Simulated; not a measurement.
# ZrO2: the cost of one run

Method: DFT PBE+D3(BJ), scalar-relativistic, plane waves, PAW.

## Step 1: The system as given

The structure is hexagonal, space group P-6m2 (No. 187). The conventional cell has a = 3.084 Å, b = 3.084 Å, c = 22.895 Å, α = 90.00°, β = 90.00°, γ = 120.00°. Around Zr (site symmetry -6m2) lie 6 O at 2.29 Å. Around O (site symmetry 3m) lie 3 Zr at 2.29 Å.

Coordinates:

```
CELL_PARAMETERS angstrom
3.08363 0.00000 0.00000
-1.54181 2.67050 0.00000
0.00000 0.00000 22.89498
ATOMIC_POSITIONS crystal
Zr 0.00000 0.00000 0.50000
O 0.33333 0.66667 0.56322
O 0.33333 0.66667 0.43678
```

Free-standing sheet.

## Step 2: Relaxing the sheet and its cell in the plane

File input.yaml:

```yaml
crystal:
  lattice:
    - [3.08363, 0.0, 0.0]
    - [-1.541815, 2.67050192, 0.0]
    - [0.0, 0.0, 22.8949788703]
  atoms:
    - { symbol: Zr, position: [0.0, 0.0, 0.5] }
    - { symbol: O, position: [0.33333333, 0.66666667, 0.5632230081] }
    - { symbol: O, position: [0.33333333, 0.66666667, 0.4367769919] }
basis:
  ecutwfc: 600.0
  fft_grid_basis: typed
kpoints:
  mp_grid: { grid: [12, 12, 1] }
hamiltonian:
  xc: pbe
  dispersion: d3bj
  pseudopotentials: { kind: paw }
scf:
  occupations: { method: gaussian, width: 0.05 }
output:
  forces: true
  eigenvalues: true
  stress: true
efield:
  axis: 3
  dipole_correction: true
  ramp_width: 0.04
relax:
  adjacent_minimum: "off"
  f_tol: 0.02
  max_steps: 60
  cell: { fix: [c, alpha, beta], stress_tol: 0.05 }
```

The run is started by

```sh
> dft run input.yaml --threads 4 --pin off --max-ram 8847MiB --backend cpu --events-out ev --progress --plain --runs-dir out
```

**Question.** How long does this run take on 4 threads of Arm Neoverse V2, shared host, and how much memory does it need?

About 16 s, with a peak of 0.59 GiB.
